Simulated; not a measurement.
# Ba3SrTi4O12: band edges up the ladder

Aim: the gap, band edges and levels at named points of Ba3SrTi4O12.

Program: an electronic-structure code. Level of theory: DFT PBE+U, scalar-relativistic, plane waves, PAW. These are calculated values, not measurements.

That is the level of the relaxation; later steps name their own.

## 1. The starting structure

It takes space group I4mm (No. 107, tetragonal). Conventional cell: a = 7.954 Å, b = 7.954 Å, c = 7.990 Å, α = 90.00°, β = 90.00°, γ = 90.00°. Sr (site symmetry 4mm) has 12 O at 2.77 to 2.87 Å as nearest neighbours. Around Ba (site symmetry 4mm) lie 12 O at 2.77 to 2.87 Å. Ba (site symmetry 2mm) has 12 O at 2.77 to 2.87 Å as nearest neighbours. Ti (site symmetry m) is surrounded by 6 O at 1.88 to 2.11 Å. Around O (site symmetry m) lie 2 Ti at 1.88 to 2.11 Å. Around O (site symmetry m) lie 2 Ti at 1.99 Å and 3 Ba at 2.77 to 2.87 Å and 1 Sr at 2.87 Å. O (site symmetry m) has 2 Ti at 1.99 Å and 1 Sr at 2.77 Å and 3 Ba at 2.77 to 2.87 Å as nearest neighbours.

As a file:

```cif
data_structure
_symmetry_space_group_name_H-M 'P 1'
_symmetry_Int_Tables_number 1
_cell_length_a 6.8985
_cell_length_b 6.8985
_cell_length_c 6.8985
_cell_angle_alpha 109.226
_cell_angle_beta 109.594
_cell_angle_gamma 109.594
_cell_volume 252.72
loop_
_atom_site_label
_atom_site_type_symbol
_atom_site_fract_x
_atom_site_fract_y
_atom_site_fract_z
_atom_site_occupancy
Sr1 Sr 0.00000 0.00000 0.00000 1
Ba1 Ba 0.00000 0.50000 0.50000 1
Ba2 Ba 0.50000 0.50000 0.00000 1
Ba3 Ba 0.50000 0.00000 0.50000 1
Ti1 Ti 0.50000 0.49500 0.49500 1
Ti2 Ti 0.50000 0.99500 0.99500 1
Ti3 Ti 0.00000 0.99500 0.49500 1
Ti4 Ti 0.00000 0.49500 0.99500 1
O1 O 0.50000 0.25950 0.25950 1
O2 O 0.50000 0.75950 0.75950 1
O3 O 0.00000 0.75950 0.25950 1
O4 O 0.00000 0.25950 0.75950 1
O5 O 0.25000 0.25850 0.50850 1
O6 O 0.25000 0.75850 0.00850 1
O7 O 0.75000 0.75850 0.50850 1
O8 O 0.75000 0.25850 0.00850 1
O9 O 0.25000 0.50850 0.25850 1
O10 O 0.25000 0.00850 0.75850 1
O11 O 0.75000 0.00850 0.25850 1
O12 O 0.75000 0.50850 0.75850 1
```

## 2. A first look at the start

input.yaml reads:

```yaml
crystal:
  lattice:
    - [3.97681207, 3.97681207, -3.99490747]
    - [-3.97681207, 3.97681207, 3.99490747]
    - [3.97681207, -3.97681207, 3.99490747]
  atoms:
    - { symbol: Sr, position: [0.0, 0.0, 0.0] }
    - { symbol: Ba, position: [0.0, 0.5, 0.5] }
    - { symbol: Ba, position: [0.5, 0.5, 0.0] }
    - { symbol: Ba, position: [0.5, 0.0, 0.5] }
    - { symbol: Ti, position: [0.5, 0.495, 0.495], spin: 1.0 }
    - { symbol: Ti, position: [0.5, 0.995, 0.995], spin: 1.0 }
    - { symbol: Ti, position: [0.0, 0.995, 0.495], spin: 1.0 }
    - { symbol: Ti, position: [0.0, 0.495, 0.995], spin: 1.0 }
    - { symbol: O, position: [0.5, 0.2595, 0.2595] }
    - { symbol: O, position: [0.5, 0.7595, 0.7595] }
    - { symbol: O, position: [0.0, 0.7595, 0.2595] }
    - { symbol: O, position: [0.0, 0.2595, 0.7595] }
    - { symbol: O, position: [0.25, 0.2585, 0.5085] }
    - { symbol: O, position: [0.25, 0.7585, 0.0085] }
    - { symbol: O, position: [0.75, 0.7585, 0.5085] }
    - { symbol: O, position: [0.75, 0.2585, 0.0085] }
    - { symbol: O, position: [0.25, 0.5085, 0.2585] }
    - { symbol: O, position: [0.25, 0.0085, 0.7585] }
    - { symbol: O, position: [0.75, 0.0085, 0.2585] }
    - { symbol: O, position: [0.75, 0.5085, 0.7585] }
basis:
  ecutwfc: 420
kpoints:
  mp_grid: { grid: [4, 4, 4] }
hamiltonian:
  xc: pbe
  hubbard: { sites: [{ species: Ti, l: d, u_eff: 4.0 }] }
scf:
  occupations: { method: gaussian, width: 0.1 }
  lower_state_search: "off"
output:
  forces: true
  stress: true
  eigenvalues: true
  populations: true
magnetization:
  spin_polarized: true
```

Launch:

```
> dft run input.yaml --threads 4 --pin off --max-ram 10240MiB --backend cpu --events-out ev --progress --plain --runs-dir out
```

Log, shortened:

```text
Warning: RAYON_NUM_THREADS=4 ignored (pool sized by the plan → 4); use --threads N
Sr: projections on atomic orbitals take those of the free atom [Ar 3d10] 4s2 4p6 5s2, of charge +0.00 (hamiltonian.pseudopotentials.projection_atoms); the dataset's partial waves leave at most 2.8e-6 of an orbital's norm unspanned inside its sphere
Ba: projections on atomic orbitals take those of the free atom [Kr 4d10] 5s2 5p6 6s2, of charge +0.00 (hamiltonian.pseudopotentials.projection_atoms); the dataset's partial waves leave at most 9.7e-6 of an orbital's norm unspanned inside its sphere
Ti: projections on atomic orbitals take those of the free atom [Ne] 3s2 3p6 3d2 4s2, of charge +0.00 (hamiltonian.pseudopotentials.projection_atoms); the dataset's partial waves leave at most 4.1e-7 of an orbital's norm unspanned inside its sphere
[...]
WARN: the starting moments were not kept: the SCF closed with an absolute magnetisation of 1.0e-5 μB, where they sum to 4 μB in size (4 sites). That is at most 0.1 of that sum. Measured as dr2_m measures the in/out step, that magnetisation stands 7.7e-12 eV from none, at or under the [...]
        0.000000      -0.000000       4.926968
  P = ⅓ Tr σ = 4.2670 GPa (42.670 kbar)
--- Band table (eV; the first three rows and the last of 26) ---
[...]
Occupation matrices written to <dir>
--- Löwdin populations: 20 sites ---
  site symbol       q [e]    m [muB]
     0     Sr      8.2762     0.0000
     1     Ba      8.2281     0.0000
     2     Ba      8.2281     0.0000
     3     Ba      8.2281     0.0000
     4     Ti     10.6311    -0.0000
     5     Ti     10.6311    -0.0000
     6     Ti     10.6311    -0.0000
     7     Ti     10.6311    -0.0000
     8      O      6.9068    -0.0000
     9      O      6.9068    -0.0000
    10      O      6.9068    -0.0000
    11      O      6.9068    -0.0000
    12      O      6.9281     0.0000
    13      O      6.9277     0.0000
    14      O      6.9277     0.0000
    15      O      6.9281     0.0000
    16      O      6.9281     0.0000
    17      O      6.9277     0.0000
    18      O      6.9281     0.0000
    19      O      6.9277     0.0000
  spilling = 0.009154 (of n_electrons = 160.000000)
```

It took 43 s on 4 threads of Arm Neoverse V1, shared host; peak memory 1.3 GiB.

Per atom:

| atom | Löwdin electrons |
| --- | --- |
| Sr1 | 8.28 |
| Ba2 | 8.23 |
| Ba3 | 8.23 |
| Ba4 | 8.23 |
| Ti5 | 10.63 |
| Ti6 | 10.63 |
| Ti7 | 10.63 |
| Ti8 | 10.63 |
| O9 | 6.91 |
| O10 | 6.91 |
| O11 | 6.91 |
| O12 | 6.91 |
| O13 | 6.93 |
| O14 | 6.93 |
| O15 | 6.93 |
| O16 | 6.93 |
| O17 | 6.93 |
| O18 | 6.93 |
| O19 | 6.93 |
| O20 | 6.93 |

The Löwdin counts miss 1.47 of the 160 electrons, which the atomic orbitals do not span, so they are no charges.

Read-out: pressure 4.3 GPa, largest force 0.30 eV/Å, gap on this mesh 2.33 eV. By this gap the next run takes a mesh of 6×6×6 and a smearing of 0.02 eV.

(Part 1 of 3 ends here.)
